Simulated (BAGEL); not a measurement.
**C2H4BFN− (SMILES [BH3-]C(F)C#N): PBE0/cc-pVDZ (density fitting with qzvpp-jkfit)**

What is the energy change on altering one bond length of C2H4BFN− at PBE0/cc-pVDZ (density fitting with qzvpp-jkfit)? 

The calculation is run with BAGEL 1.2.2.

### 1 The structure to begin with

C2H4BFN− has 9 atoms, charge -1, and is taken as a singlet. SMILES: `[BH3-]C(F)C#N`. The shape comes from GFN2-xTB, which is rough for such elements, and wasn't checked as a minimum.

Bond lengths: B1–C2 1.686 Å, C2–F3 1.415 Å, C2–C4 1.420 Å, C4–N5 1.153 Å, B1–H6 1.213 Å, B1–H7 1.209 Å, B1–H8 1.206 Å, C2–H9 1.099 Å. Some angles: B1–C2–F3 113.7°, B1–C2–C4 109.9°, F3–C2–C4 109.3°, C2–C4–N5 177.2°, B1–C2–H9 109.5°, F3–C2–H9 105.0°, C4–C2–H9 109.3°, C2–B1–H6 106.2°, C2–B1–H7 107.1°, C2–B1–H8 110.0°.

### 2 A single-point energy at PBE0/cc-pVDZ (density fitting with qzvpp-jkfit)

job.json reads:

```json
{ "bagel": [

{
  "title": "molecule",
  "basis": "cc-pvdz.json",
  "df_basis": "qzvpp-jkfit",
  "angstrom": "true",
  "geometry": [
    { "atom": "B", "xyz": [      -0.479790,      -0.930760,      -0.336810 ] },
    { "atom": "C", "xyz": [       0.457770,       0.225470,       0.455810 ] },
    { "atom": "F", "xyz": [       1.850390,      -0.003100,       0.350120 ] },
    { "atom": "C", "xyz": [       0.154470,       1.519770,      -0.043480 ] },
    { "atom": "N", "xyz": [      -0.136530,       2.548170,      -0.475450 ] },
    { "atom": "H", "xyz": [      -1.636410,      -0.637310,      -0.116920 ] },
    { "atom": "H", "xyz": [      -0.211420,      -2.003380,       0.152660 ] },
    { "atom": "H", "xyz": [      -0.243940,      -0.911650,      -1.519040 ] },
    { "atom": "H", "xyz": [       0.245470,       0.192800,       1.533130 ] }
  ]
},

{ "title": "ks", "xc_func": "pbe0", "charge": -1 },

{ "title": "print", "file": "orbitals.molden", "orbitals": "true" }

]}
```

The basis set cc-pVDZ is read from a file made from the Basis Set Exchange's data (not shown).

On the command line:

```sh
$ BAGEL_NUM_THREADS=1 BAGEL job.json > job.out
```

What it wrote:

```text
* using 1 threads per process

  ===============================================================
  ===============================================================

  *** Geometry ***

  { "atom" : "B", "xyz" : [     -0.906672,     -1.758881,     -0.636479 ] },
  { "atom" : "C", "xyz" : [      0.865060,      0.426077,      0.861356 ] },
  { "atom" : "F", "xyz" : [      3.496730,     -0.005858,      0.661631 ] },
  { "atom" : "C", "xyz" : [      0.291906,      2.871949,     -0.082165 ] },
  { "atom" : "N", "xyz" : [     -0.258004,      4.815343,     -0.898470 ] },
  { "atom" : "H", "xyz" : [     -3.092367,     -1.204341,     -0.220947 ] },
  { "atom" : "H", "xyz" : [     -0.399526,     -3.785840,      0.288486 ] },
  { "atom" : "H", "xyz" : [     -0.460980,     -1.722769,     -2.870570 ] },
  { "atom" : "H", "xyz" : [      0.463871,      0.364339,      2.897196 ] },

  Number of auxiliary basis functions:      451

  Since a DF basis is specified, we compute 2- and 3-index integrals:
    o Being stored without compression. Storage requirement is 0.029 GB

  Number of basis functions:       90
  Number of electrons      :       37

    * METHOD: MOLECULE                             0.19

  *** Kohn-Sham DFT ***

    * Removing 17519 points whose weight is below 1.00e-10
    * Grid points: 116635

  === Nuclear Repulsion ===
   145.6877727513

       - DIIS with orbital gradients will be used.

  === KS iteration (pbe0 / cc-pvdz.json) ===
      0       -219.33334771          0.10258515           0.30
      1       -170.37976410          0.17083919           0.28
      2       -196.27793841          0.12672280           0.30
      3       -230.01188575          0.14650734           0.29
      4       -247.61021098          0.08838883           0.28
      5       -257.47258800          0.02262669           0.28
      6       -257.66690907          0.01437785           0.32
      7       -257.62838021          0.01639975           0.28
      8       -257.74058856          0.00873478           0.28
      9       -257.78892132          0.00283683           0.28
     10       -257.79395325          0.00064882           0.31
     11       -257.79410026          0.00036144           0.28
     12       -257.79418124          0.00006609           0.28
     13       -257.79418339          0.00001975           0.28
     14       -257.79418351          0.00001177           0.28
     15       -257.79418358          0.00000455           0.29
     16       -257.79418360          0.00000069           0.29
     17       -257.79418360          0.00000040           0.28
     18       -257.79418360          0.00000009           0.29
     19       -257.79418360          0.00000003           0.28
     20       -257.79418360          0.00000001           0.28
     21       -257.79418360          0.00000001           0.29
    * SCF iteration converged.

    * Permanent dipole moment:
           (   -1.009218,    -0.859355,    -0.998907) a.u.

    * METHOD: KS                                   6.95

    * METHOD: PRINT                                0.02

  ===============================================================
```

It took 7.5 s on 1 thread of Arm Neoverse V2, shared host; peak memory 0.47 GiB.

### 3 The distorted shape at the same level

input.json reads:

```json
{ "bagel": [

{
  "title": "molecule",
  "basis": "cc-pvdz.json",
  "df_basis": "qzvpp-jkfit",
  "angstrom": "true",
  "geometry": [
    { "atom": "B", "xyz": [   -0.309959,   -0.904625,   -1.198622 ] },
    { "atom": "C", "xyz": [    0.627601,    0.251605,   -0.406002 ] },
    { "atom": "F", "xyz": [    2.020221,    0.023035,   -0.511692 ] },
    { "atom": "C", "xyz": [    0.324301,    1.545905,   -0.905292 ] },
    { "atom": "N", "xyz": [    0.033301,    2.574305,   -1.337262 ] },
    { "atom": "H", "xyz": [   -1.466579,   -0.611175,   -0.978732 ] },
    { "atom": "H", "xyz": [   -0.041589,   -1.977245,   -0.709152 ] },
    { "atom": "H", "xyz": [   -0.074109,   -0.885515,   -2.380852 ] },
    { "atom": "H", "xyz": [    0.245470,    0.192800,    1.533130 ] }
  ]
},
{
  "title": "ks",
  "xc_func": "pbe0",
  "charge": -1
},
{
  "title": "print",
  "file": "orbitals.molden",
  "orbitals": "true"
}

]}
```

The basis set cc-pVDZ is read from a file made from the Basis Set Exchange's data (not shown).

On the command line:

```sh
$ BAGEL_NUM_THREADS=1 BAGEL input.json > input.out
```

What it wrote:

```text
* using 1 threads per process

  ===============================================================
  ===============================================================

  *** Geometry ***

  { "atom" : "B", "xyz" : [     -0.585738,     -1.709493,     -2.265067 ] },
  { "atom" : "C", "xyz" : [      1.185994,      0.475465,     -0.767233 ] },
  { "atom" : "F", "xyz" : [      3.817664,      0.043530,     -0.966958 ] },
  { "atom" : "C", "xyz" : [      0.612840,      2.921337,     -1.710754 ] },
  { "atom" : "N", "xyz" : [      0.062930,      4.864731,     -2.527059 ] },
  { "atom" : "H", "xyz" : [     -2.771433,     -1.154953,     -1.849535 ] },
  { "atom" : "H", "xyz" : [     -0.078592,     -3.736452,     -1.340103 ] },
  { "atom" : "H", "xyz" : [     -0.140046,     -1.673381,     -4.499158 ] },
  { "atom" : "H", "xyz" : [      0.463871,      0.364339,      2.897196 ] },

  Number of auxiliary basis functions:      451

  Since a DF basis is specified, we compute 2- and 3-index integrals:
    o Being stored without compression. Storage requirement is 0.029 GB

  Number of basis functions:       90
  Number of electrons      :       37

    * METHOD: MOLECULE                             0.19

  *** Kohn-Sham DFT ***

    * Removing 16702 points whose weight is below 1.00e-10
    * Grid points: 117452

  === Nuclear Repulsion ===
   142.8208523041

       - DIIS with orbital gradients will be used.

  === KS iteration (pbe0 / cc-pvdz.json) ===
      0       -219.00447657          0.10062581           0.29
      1       -167.69268068          0.13923002           0.28
      2       -193.83433648          0.12188530           0.30
      3       -248.02362517          0.10754441           0.29
      4       -253.29090592          0.06749184           0.28
      5       -256.95139595          0.03363562           0.29
      6       -257.54098101          0.01505894           0.32
      7       -257.40738556          0.01931251           0.28
      8       -257.64977957          0.00676251           0.28
      9       -257.67952674          0.00170526           0.29
     10       -257.68189910          0.00105101           0.29
     11       -257.68291439          0.00020918           0.28
     12       -257.68293445          0.00009515           0.28
     13       -257.68293960          0.00003010           0.29
     14       -257.68294014          0.00001084           0.28
     15       -257.68294020          0.00000514           0.29
     16       -257.68294022          0.00000100           0.29
     17       -257.68294022          0.00000092           0.28
     18       -257.68294022          0.00000011           0.28
     19       -257.68294022          0.00000004           0.28
     20       -257.68294022          0.00000003           0.28
     21       -257.68294022          0.00000002           0.30
     22       -257.68294022          0.00000001           0.29
    * SCF iteration converged.

    * Permanent dipole moment:
           (   -1.087753,    -0.888266,    -0.182935) a.u.

    * METHOD: KS                                   7.21

    * METHOD: PRINT                                0.02

  ===============================================================
```

Wall time 7.8 s (1 thread of Arm Neoverse V2, shared host); peak memory 0.47 GiB.

### 4 Outcome

At PBE0/cc-pVDZ (density fitting with qzvpp-jkfit):

```
                                                         quantity          value
                                        first shape: total energy  -257.79418 Eh
                                         first shape: HOMO energy       -2.66 eV
                                         first shape: LUMO energy        5.16 eV
                                       first shape: HOMO–LUMO gap        7.82 eV
                                    distorted shape: total energy  -257.68294 Eh
                                     distorted shape: HOMO energy       -2.58 eV
                                     distorted shape: LUMO energy        2.29 eV
                                   distorted shape: HOMO–LUMO gap        4.87 eV
energy change with the C2–H9 bond stretched from 1.099 to 1.977 Å       3.027 eV
```

What this shows: One bond (distorted shape) is far stretched, which a spin-restricted single reference describes badly; a broken-symmetry solution may lie lower. With the C2–H9 bond stretched from 1.099 to 1.977 Å the energy rises by 3.03 eV (70 kcal/mol). The first shape isn't relaxed at this level, so the change isn't measured from a minimum. A restricted reference can't describe the breaking bond well at this length.
